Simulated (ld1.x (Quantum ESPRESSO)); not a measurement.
**A TM potential for neodymium, from input to tests**

Task: generate the file, and judge it by its errors in other configurations, its logarithmic derivatives, its ghosts and its cutoff.

Method: ld1.x (Quantum ESPRESSO) 7.5, PBE, scalar-relativistic.

## (1) The design

The settings as typed:

```
element                 : neodymium (Nd, Z = 60)
type                    : norm-conserving Troullier–Martins (Kleinman–Bylander form)
frozen core             : [Xe]
valence charge          : 6
reference configuration : 4f4 5d0 6s2 6p0
partial waves           : 6s (bound): rc 3.50 bohr; 6p (bound, empty): rc 3.30 bohr; 4f (bound): rc 1.35 bohr; 5d (bound, empty): rc 2.95 bohr
local potential         : the d channel
core correction         : a·sin(br)/r model core, default radius (core density twice the valence density)
```

The outer shells as boxes (Hund's rule for the drawing; the calculation is spin-unpolarised):

```
[Xe] core
4f [↑ ][↑ ][↑ ][↑ ][  ][  ][  ]
5d [  ][  ][  ][  ][  ]
6s [↑↓]
6p [  ][  ][  ]
```

The nodes and maxima of the atom's own shells, from an earlier all-electron run, set the scale for the radii.

All-electron outer shells of the reference configuration (PBE, scalar-relativistic, ld1.x):

| shell | level (eV) | outermost node (bohr) | outermost maximum (bohr) |
| --- | --- | --- | --- |
| 5s | -40.46 | 0.72 | 1.32 |
| 5p | -22.09 | 0.77 | 1.50 |
| 6s | -3.50 | 1.77 | 3.78 |
| 5d | -1.92 | 0.88 | 2.24 |
| 4f | -1.75 | – | 0.67 |
| 6p | -1.23 | 2.14 | 5.04 |

## (2) Generation

Nd.in

```
 &input
   title='Nd', zed=60., rel=1, dft='PBE', iswitch=3,
   config='[Xe] 4f4 5d0 6s2 6p0',
   nld=4, rlderiv=3.80, eminld=-2.0, emaxld=5.0, deld=0.02
 /
 &inputp
   pseudotype=2, tm=.true., lloc=2,
   nlcc=.true.,
   file_pseudopw='Nd.UPF', file_wfcaegen='ae.wfc', file_wfcncgen='nc.wfc', file_beta='beta', file_chi='chi'
 /
4
6S  1  0   2.00   0.00  3.50  3.50  0.0
6P  2  1   0.00   0.00  3.30  3.30  0.0
4F  4  3   4.00   0.00  1.35  1.35  0.0
5D  3  2   0.00   0.00  2.95  2.95  0.0
 &test
   configts(1)='4f4 5d0 6s2 6p0'
 /
```

Command:

```bash
$ ld1.x < Nd.in > Nd.out
```

The output, Nd.out (without the banner and most projector matrices):

```text
     Program LD1 v.7.5
     --------------------------- All-electron run ----------------------------

     Nd
     scalar relativistic calculation

     atomic number is 60.00
     dft =PBE   lsd =0 sic =0 latt =0  beta=0.20 tr2=1.0E-14
     Exchange-correlation= PBE
                           (   1   4   3   4   0   0   0)
     mesh =1257 r(mesh) = 100.04854 a.u. xmin = -7.00 dx = 0.01250
     1 Ry =  13.60569312 eV, c = 137.03599908

     n l     nl                  e(Ry)          e(Ha)          e(eV)
     1 0     1S 1( 2.00)     -3190.1189     -1595.0594    -43403.7785
     2 0     2S 1( 2.00)      -515.9784      -257.9892     -7020.2431
     2 1     2P 1( 6.00)      -461.2298      -230.6149     -6275.3515
     3 0     3S 1( 2.00)      -111.9436       -55.9718     -1523.0700
     3 1     3P 1( 6.00)       -94.6801       -47.3401     -1288.1884
     4 0     4S 1( 2.00)       -22.2614       -11.1307      -302.8824
     4 1     4P 1( 6.00)       -16.6084        -8.3042      -225.9694
     3 2     3D 1(10.00)       -70.7413       -35.3706      -962.4844
     5 0     5S 1( 2.00)        -2.9740        -1.4870       -40.4628
     5 1     5P 1( 6.00)        -1.6235        -0.8117       -22.0885
     4 2     4D 1(10.00)        -8.5754        -4.2877      -116.6739
     4 3     4F 1( 4.00)        -0.1287        -0.0644        -1.7511
     5 2     5D 1( 0.00)        -0.1409        -0.0705        -1.9173
     6 0     6S 1( 2.00)        -0.2574        -0.1287        -3.5017
     6 1     6P 1( 0.00)        -0.0905        -0.0453        -1.2318

     final scf error:  2.0E-15 reached in  33 iterations

     Etot =  -19247.976099 Ry,   -9623.988049 Ha, -261882.056035 eV

     Ekin =   20487.125564 Ry,   10243.562782 Ha,  278741.543393 eV
     Encl =  -46749.361189 Ry,  -23374.680594 Ha, -636057.462031 eV
     Eh   =    7458.516287 Ry,    3729.258143 Ha,  101478.283748 eV
     Exc  =    -444.256760 Ry,    -222.128380 Ha,   -6044.421145 eV

     normalization and overlap integrals

     s(1S/1S) =  1.000000  <r> =   0.0236  <r2> =    0.0008  r(max) =   0.0151
     s(2S/2S) =  1.000000  <r> =   0.1010  <r2> =    0.0120  r(max) =   0.0857
     s(2P/2P) =  1.000000  <r> =   0.0888  <r2> =    0.0096  r(max) =   0.0693
     s(3S/3S) =  1.000000  <r> =   0.2663  <r2> =    0.0810  r(max) =   0.2449
     s(3P/3P) =  1.000000  <r> =   0.2645  <r2> =    0.0811  r(max) =   0.2389
     s(4S/4S) =  1.000000  <r> =   0.6073  <r2> =    0.4161  r(max) =   0.5659
     s(4P/4P) =  1.000000  <r> =   0.6431  <r2> =    0.4703  r(max) =   0.5875
     s(3D/3D) =  1.000000  <r> =   0.2417  <r2> =    0.0688  r(max) =   0.1956
     s(5S/5S) =  1.000000  <r> =   1.4729  <r2> =    2.4409  r(max) =   1.3240
     s(5P/5P) =  1.000000  <r> =   1.7289  <r2> =    3.3995  r(max) =   1.5003
     s(4D/4D) =  1.000000  <r> =   0.7070  <r2> =    0.5802  r(max) =   0.6176
     s(4F/4F) =  1.000001  <r> =   1.1296  <r2> =    1.8440  r(max) =   0.6657
     s(5D/5D) =  1.000000  <r> =   3.3226  <r2> =   13.7749  r(max) =   2.2382
     s(6S/6S) =  1.000000  <r> =   4.4360  <r2> =   22.3352  r(max) =   3.7835
     s(6P/6P) =  1.000000  <r> =   6.1391  <r2> =   43.2793  r(max) =   5.0438

     ------------------------ End of All-electron run ------------------------

     --------------------- Generating NC pseudopotential ---------------------

      Generating local pot.: lloc=2, matching radius rcloc =   2.9500

      Computing core charge for nlcc:

       r > 2.70 : true rho core
       r < 2.70 : rho core = a sin(br)/r    a=   0.96  b=   1.01

      Integrated core pseudo-charge :   3.19

      Wfc   6S  rcut= 3.510  Using Troullier-Martins method

      Wfc   6P  rcut= 3.339  Using Troullier-Martins method

      Wfc   4F  rcut= 1.358  Using Troullier-Martins method

     ------------------- End of pseudopotential generation -------------------

     [... the all-electron block is printed once more ...]


     Computing logarithmic derivative in   3.80732
     Computing logarithmic derivative in   3.80732
     Computing the partial wave expansion
     R is outside the sphere for l=    0 j= 0.00
     R is outside the sphere for l=    1 j= 0.00
       no projector for channel:   2
     R is outside the sphere for l=    3 j= 0.00

     ---------------------- Testing the pseudopotential ----------------------

     Nd
     scalar relativistic calculation

     atomic number is 60.00   valence charge is  6.00
     dft =PBE   lsd =0 sic =0 latt =0  beta=0.20 tr2=1.0E-14
     mesh =1257 r(mesh) = 100.04854 xmin = -7.00 dx = 0.01250

     n l     nl             e AE (Ry)        e PS (Ry)    De AE-PS (Ry)
     4 3     4F   1( 4.00)       -0.12871       -0.12869       -0.00002
     3 2     5D   1( 0.00)       -0.14092       -0.14092       -0.00000
     1 0     6S   1( 2.00)       -0.25737       -0.25737        0.00000
     2 1     6P   1( 0.00)       -0.09054       -0.09054       -0.00000

     eps = 2.6E-15  iter =  9

     Etot =  -19247.976099 Ry,   -9623.988049 Ha, -261882.056035 eV
     Etotps =   -19.810280 Ry,      -9.905140 Ha,    -269.532586 eV

     Ekin =      85.226954 Ry,      42.613477 Ha,    1159.571778 eV
     Encl =     -49.573623 Ry,     -24.786811 Ha,    -674.483498 eV
     Ehrt =      18.070486 Ry,       9.035243 Ha,     245.861493 eV
     Ecxc =      -7.529263 Ry,      -3.764632 Ha,    -102.440843 eV
     (Ecc =      -1.797002 Ry,      -0.898501 Ha,     -24.449459 eV)
     Epseu=     -66.004834 Ry,     -33.002417 Ha,    -898.041515 eV

     ---------------------- End of pseudopotential test ----------------------
```

Run time: 2.3 s. Hardware: 1 thread of Neoverse-V1, shared host. This counts the later configuration tests of the new file too.

All-electron and pseudo partial waves u(r) = r·R(r), from the program's wave files:

```
r (bohr)   4f AE   4f PS    6p AE   6p PS
   0.175  0.2004  0.0323  -0.0679  0.0058
   0.350  0.6537  0.3411   0.0424  0.0218
   0.525  0.9064  0.8563   0.1034  0.0447
   0.700  0.9504  1.0767   0.0328  0.0696
   0.875  0.8912  0.9742  -0.0675  0.0918
   1.050  0.7978  0.8153  -0.1420  0.1077
   1.225  0.7009  0.7014  -0.1777  0.1163
   1.400  0.6111  0.6111  -0.1792  0.1187
   1.575  0.5309  0.5309  -0.1554  0.1176
   1.750  0.4610  0.4610  -0.1150  0.1157
   1.925  0.4006  0.4006  -0.0652  0.1157
   2.100  0.3489  0.3489  -0.0112  0.1197
   2.275  0.3047  0.3047   0.0434  0.1292
   2.450  0.2672  0.2672   0.0964  0.1456
   2.625  0.2352  0.2352   0.1465  0.1696
   2.800  0.2079  0.2079   0.1928  0.2007
   2.975  0.1846  0.1846   0.2350  0.2366
   3.150  0.1646  0.1646   0.2731  0.2732
   3.325  0.1474  0.1474   0.3071  0.3071
   3.500  0.1326  0.1326   0.3371  0.3371
   3.675  0.1197  0.1197   0.3632  0.3632
   3.850  0.1084  0.1084   0.3855  0.3855
   4.025  0.0984  0.0984   0.4041  0.4041
   4.200  0.0895  0.0895   0.4191  0.4191
   4.375  0.0817  0.0817   0.4308  0.4308
   4.550  0.0746  0.0746   0.4395  0.4395
```

## (3) Transferability test

Nd.test.in

```
 &input
   title='Nd', zed=60., rel=1, dft='PBE', iswitch=2,
   config='[Xe] 4f4 5d0 6s2 6p0'
 /
 &test
   file_pseudo='Nd.UPF', nconf=8,
   configts(1)='4f4 5d0 6s2 6p0',
   configts(2)='4f4 5d0 6s1 6p0',
   configts(3)='4f4 5d0 6s0 6p0',
   configts(4)='4f3 5d0 6s0 6p0',
   configts(5)='4f3 5d1 6s1 6p0',
   configts(6)='4f2 5d0 6s0 6p0',
   configts(7)='4f4 5d0 6s1 6p1',
   configts(8)='4f4 5d0 6s0 6p2'
 /
```

Command:

```bash
$ ld1.x < Nd.test.in > Nd.test.out
```

Nd.test.out, the pseudopotential blocks, each with the warnings that came before it:

```text
     ---------------------- Testing the pseudopotential ----------------------

     Nd
     scalar relativistic calculation

     atomic number is 60.00   valence charge is  6.00
     dft =PBE   lsd =0 sic =0 latt =0  beta=0.20 tr2=1.0E-14
     mesh =1257 r(mesh) = 100.04854 xmin = -7.00 dx = 0.01250

     n l     nl             e AE (Ry)        e PS (Ry)    De AE-PS (Ry)
     4 3     4F   1( 4.00)       -0.12871       -0.12869       -0.00002
     3 2     5D   1( 0.00)       -0.14092       -0.14092       -0.00000
     1 0     6S   1( 2.00)       -0.25737       -0.25737        0.00000
     2 1     6P   1( 0.00)       -0.09054       -0.09054       -0.00000

     eps = 6.4E-15  iter =  8

     Etot =  -19247.976098 Ry,   -9623.988049 Ha, -261882.056035 eV
     Etotps =   -19.810279 Ry,      -9.905140 Ha,    -269.532577 eV

     Ekin =      85.226955 Ry,      42.613477 Ha,    1159.571792 eV
     Encl =     -49.573623 Ry,     -24.786811 Ha,    -674.483496 eV
     Ehrt =      18.070486 Ry,       9.035243 Ha,     245.861491 eV
     Ecxc =      -7.529263 Ry,      -3.764632 Ha,    -102.440843 eV
     (Ecc =      -1.797002 Ry,      -0.898501 Ha,     -24.449459 eV)
     Epseu=     -66.004834 Ry,     -33.002417 Ha,    -898.041521 eV

     ---------------------- End of pseudopotential test ----------------------

     ---------------------- Testing the pseudopotential ----------------------

     Nd
     [...]
     n l     nl             e AE (Ry)        e PS (Ry)    De AE-PS (Ry)
     4 3     4F   1( 4.00)       -0.56207       -0.56048       -0.00159
     3 2     5D   1( 0.00)       -0.53759       -0.53866        0.00107
     1 0     6S   1( 1.00)       -0.60255       -0.60357        0.00101
     2 1     6P   1( 0.00)       -0.38499       -0.38146       -0.00353

     eps = 6.9E-16  iter =  9

     Etot =  -19247.549946 Ry,   -9623.774973 Ha, -261876.257938 eV
     Etotps =   -19.383603 Ry,      -9.691801 Ha,    -263.727353 eV
     dEtot_ae =       0.426152 Ry
     dEtot_ps =       0.426676 Ry,   Delta E=      -0.000524 Ry

     [...]
     ---------------------- End of pseudopotential test ----------------------

     Warning: n=1, l=0 expected 0 nodes, found 1
     Warning: n=2, l=1 expected 0 nodes, found 1
     ---------------------- Testing the pseudopotential ----------------------

     Nd
     [...]
     n l     nl             e AE (Ry)        e PS (Ry)    De AE-PS (Ry)
     4 3     4F   1( 4.00)       -1.07123       -1.07216        0.00093
     3 2     5D   1( 0.00)       -0.99726       -1.00280        0.00554  !
     1 0     6S   1( 0.00)       -0.98448       -1.00096        0.01648  !
     2 1     6P   1( 0.00)       -0.70745       -0.88395        0.17650  !

     eps = 7.9E-16  iter =  7

     Etot =  -19246.757139 Ry,   -9623.378569 Ha, -261865.471244 eV
     Etotps =   -18.588125 Ry,      -9.294062 Ha,    -252.904321 eV
     dEtot_ae =       1.218960 Ry
     dEtot_ps =       1.222154 Ry,   Delta E=      -0.003195 Ry

     [...]
     ---------------------- End of pseudopotential test ----------------------

     Warning: n=4, l=3 expected 0 nodes, found 1
     ---------------------- Testing the pseudopotential ----------------------

     Nd
     [...]
     n l     nl             e AE (Ry)        e PS (Ry)    De AE-PS (Ry)
     4 3     4F   1( 3.00)       -2.26253       -2.48303        0.22050  !
     3 2     5D   1( 0.00)       -1.77290       -1.84977        0.07687  !
     1 0     6S   1( 0.00)       -1.56798       -1.56798        0.00000
     2 1     6P   1( 0.00)       -1.21126       -1.21126        0.00000

     eps = 8.3E-15  iter = 10

     Etot =  -19245.107187 Ry,   -9622.553593 Ha, -261843.022501 eV
     Etotps =   -16.838756 Ry,      -8.419378 Ha,    -229.102940 eV
     dEtot_ae =       2.868912 Ry
     dEtot_ps =       2.971524 Ry,   Delta E=      -0.102612 Ry

     [...]
     ---------------------- End of pseudopotential test ----------------------

     BEWARE! Errors in PS-KS equations
     Warning: n=3, l=2 expected 0 nodes, found 1
     ---------------------- Testing the pseudopotential ----------------------

     Nd
     [...]
     n l     nl             e AE (Ry)        e PS (Ry)    De AE-PS (Ry)
     4 3     4F   1( 3.00)       -0.95286       -1.61082        0.65796  !
     3 2     5D   1( 1.00)       -0.63002       -1.14703        0.51701  !
     1 0     6S   1( 1.00)       -0.64383       -0.74606        0.10222  !
     2 1     6P   1( 0.00)       -0.40848       -0.40848        0.00000

     eps = 7.1E-15  iter = 41

     Etot =  -19247.380659 Ry,   -9623.690329 Ha, -261873.954664 eV
     Etotps =   -19.076559 Ry,      -9.538280 Ha,    -259.549814 eV
     dEtot_ae =       0.595440 Ry
     dEtot_ps =       0.733720 Ry,   Delta E=      -0.138280 Ry

     [...]
     ---------------------- End of pseudopotential test ----------------------

     ---------------------- Testing the pseudopotential ----------------------

     Nd
     [...]
     n l     nl             e AE (Ry)        e PS (Ry)    De AE-PS (Ry)
     4 3     4F   1( 2.00)       -3.65761       -4.13530        0.47769  !
     3 2     5D   1( 0.00)       -2.66043       -2.83980        0.17937  !
     1 0     6S   1( 0.00)       -2.22869       -2.22869        0.00000
     2 1     6P   1( 0.00)       -1.79880       -1.79880        0.00000

     eps = 9.9E-15  iter = 16

     Etot =  -19242.158684 Ry,   -9621.079342 Ha, -261802.906073 eV
     Etotps =   -13.542976 Ry,      -6.771488 Ha,    -184.261574 eV
     dEtot_ae =       5.817415 Ry
     dEtot_ps =       6.267303 Ry,   Delta E=      -0.449888 Ry

     [...]
     ---------------------- End of pseudopotential test ----------------------

     BEWARE! Errors in PS-KS equations
     ---------------------- Testing the pseudopotential ----------------------

     Nd
     [...]
     n l     nl             e AE (Ry)        e PS (Ry)    De AE-PS (Ry)
     4 3     4F   1( 4.00)       -0.21554       -0.22455        0.00901  !
     3 2     5D   1( 0.00)       -0.20814       -0.21392        0.00578  !
     1 0     6S   1( 1.00)       -0.30609       -0.30918        0.00309
     2 1     6P   1( 1.00)       -0.13081       -0.13157        0.00076

     eps = 7.4E-15  iter = 10

     Etot =  -19247.805062 Ry,   -9623.902531 Ha, -261879.728970 eV
     Etotps =   -19.638225 Ry,      -9.819112 Ha,    -267.191662 eV
     dEtot_ae =       0.171036 Ry
     dEtot_ps =       0.172054 Ry,   Delta E=      -0.001018 Ry

     [...]
     ---------------------- End of pseudopotential test ----------------------

     ---------------------- Testing the pseudopotential ----------------------

     Nd
     [...]
     n l     nl             e AE (Ry)        e PS (Ry)    De AE-PS (Ry)
     4 3     4F   1( 4.00)       -0.29599       -0.32162        0.02562  !
     3 2     5D   1( 0.00)       -0.26891       -0.28501        0.01610  !
     1 0     6S   1( 0.00)       -0.34713       -0.35560        0.00847  !
     2 1     6P   1( 2.00)       -0.16395       -0.16624        0.00229

     eps = 4.6E-15  iter = 15

     Etot =  -19247.625972 Ry,   -9623.812986 Ha, -261877.292326 eV
     Etotps =   -19.454887 Ry,      -9.727444 Ha,    -264.697224 eV
     dEtot_ae =       0.350126 Ry
     dEtot_ps =       0.355392 Ry,   Delta E=      -0.005266 Ry

     [...]
     ---------------------- End of pseudopotential test ----------------------
```

2 tests gave no usable energy difference (4f3 5d1 6s1 6p0; 4f4 5d0 6s1 6p1).

Energies count from the reference configuration 4f4 5d0 6s2 6p0; the error is all-electron less pseudo. A star marks tests that logged a warning.

```tsv
valence configuration	charge	ΔE all-electron (eV)	error AE − PS (meV)
4f4 5d0 6s1 6p0	+1	5.798	-7.1
4f4 5d0 6s0 6p0 *	+2	16.585	-43
4f3 5d0 6s0 6p0 *	+3	39.034	-1396
4f2 5d0 6s0 6p0	+4	79.150	-6121
4f4 5d0 6s0 6p2	0	4.764	-72
```

## (4) Scattering by logarithmic derivatives

Taken from the files of the generation run. The phase is arctan(r·u′/u) with u = r·R, unwrapped, with energies in Ry. A pole is an energy at which the radial function vanishes at the test radius. The pseudo phase is shifted by a multiple of π to meet the all-electron one at the reference energy. Levels narrower than the energy grid can be missing from the poles. The last column is the largest difference on the grid between −1 and +1 Ry.

| channel | radius (bohr) | reference (Ry) | poles AE | poles PS | window around the reference with phases within 0.05 rad (Ry) | largest difference near zero (rad) |
| --- | --- | --- | --- | --- | --- | --- |
| s | 3.81 | -0.26 | 0.92 | -1.59, 0.85, 3.53 | -1.5 to 1.4 | 0.016 |
| p | 3.81 | -0.09 | -1.59, 1.73 | -0.13, 2.19 | -0.1 to 0.1 | 3.110 |
| d | 3.81 | -0.14 | 0.20, 3.24 | 0.20, 3.18 | below 1.4 | 0.003 |
| f | 3.81 | -0.13 | -0.11, 2.08 | -0.11, 2.22 | below 0.7 | 0.097 |

Phases (rad) along the scan:

```
E (Ry)    p AE    p PS    s AE    s PS
 -2.00   1.337   1.368   1.355   4.488
 -1.52  -1.690   1.334   1.307   1.335
 -1.04  -1.823   1.280   1.211   1.212
 -0.56  -1.935   1.173   0.900   0.899
 -0.08  -2.256  -2.256  -0.768  -0.769
  0.40  -3.769  -3.483  -1.410  -1.418
  0.88  -4.478  -4.355  -1.562  -1.579
  1.36  -4.646  -4.571  -1.649  -1.691
  1.84  -4.730  -4.666  -1.738  -1.909
  2.32  -4.796  -4.729  -1.900  -3.894
  2.80  -4.877  -4.789  -2.634  -4.559
  3.28  -5.042  -4.880  -4.230  -4.676
  3.76  -5.896  -5.233  -4.517  -4.742
  4.24  -7.428  -7.450  -4.612  -4.804
  4.72  -7.673  -7.738  -4.663  -4.901
```

## (5) Plane-wave convergence, by spherical Bessel functions

A separate test, outside the generator: the pseudo-atom's Hamiltonian at the reference potential is diagonalised in spherical Bessel functions j_l(qr) that vanish at 20 bohr, with q² up to the cutoff.

All-electron valence levels (Ry): 6s -0.2574, 6p -0.0905, 4f -0.1287, 5d -0.1409. The lowest levels of each channel (Ry) by cutoff; the last column sums, over occupied levels, occupation times the distance from the level at 400 Ry. A positive value at high cutoff is not a bound level.

```
cutoff (Ry)     s #1     s #2     p #1     p #2     f #1     d #1  Σ f·Δε (mRy)
          8  -1.5308  -0.2572  -0.0915   0.0464   0.0890  -0.1227         871.0
         21  -1.5896  -0.2574  -0.1393  -0.0904   0.0890  -0.1409         870.7
         50  -1.5898  -0.2574  -0.1402  -0.0905   0.0890  -0.1409         870.6
         90  -1.5898  -0.2574  -0.1402  -0.0905   0.0889  -0.1409         870.3
        180  -1.5898  -0.2574  -0.1402  -0.0905  -0.1261  -0.1409          10.4
        200  -1.5898  -0.2574  -0.1402  -0.0905  -0.1282  -0.1409           2.0
        260  -1.5898  -0.2574  -0.1402  -0.0905  -0.1285  -0.1409           0.9
        350  -1.5898  -0.2574  -0.1402  -0.0905  -0.1287  -0.1409           0.0
        400  -1.5898  -0.2574  -0.1402  -0.0905  -0.1287  -0.1409           0.0
```

The sum stays within 10 mRy from 200 Ry and within 1 mRy from 260 Ry. The sum leaves out empty levels, which can need more. Ghost test: ghost states, bound below the all-electron valence or empty levels of the same l: s at -21.6 eV, p at -1.91 eV.

## (6) Summary of results

```
                                                quantity                                              value
               cutoffs for 10 and 1 mRy, occupied levels                                  200 Ry and 260 Ry
                                            bound ghosts                      s at -21.63 eV, p at -1.91 eV
                            largest test error (AE − PS)  -6121 meV, for 4f2 5d0 6s0 6p0 (2 tests unsolved)
largest phase difference near zero energy, channels read                                          3.110 rad
```

What this shows: It has a bound ghost (s, p), a state that the atom doesn't have, and that rules the file out. By total energies transferability is poor: the largest error is 6121 meV on 79.1 eV, for 4f2 5d0 6s0 6p0. That test lies far up in energy; among those under 40 eV, nearer to bonding, the largest error is 1396 meV. Of the tests 2 gave no usable energy difference, which is a warning in itself. It counts as very hard, with 200 Ry needed at the looser tolerance. The slowest occupied level is 4f: taken alone it needs 200 Ry to come within 1 mRy, against 6 Ry or less for 6s. Of the channels read, p scatters worst near zero energy, by up to 3.11 rad. A step near π is an extra or missing state, not a misfit of shape. The pseudo curves have poles with no partner nearby in the atom's: s at -1.59 Ry, p at -0.13 Ry. All of this concerns the isolated atom, not yet a solid.
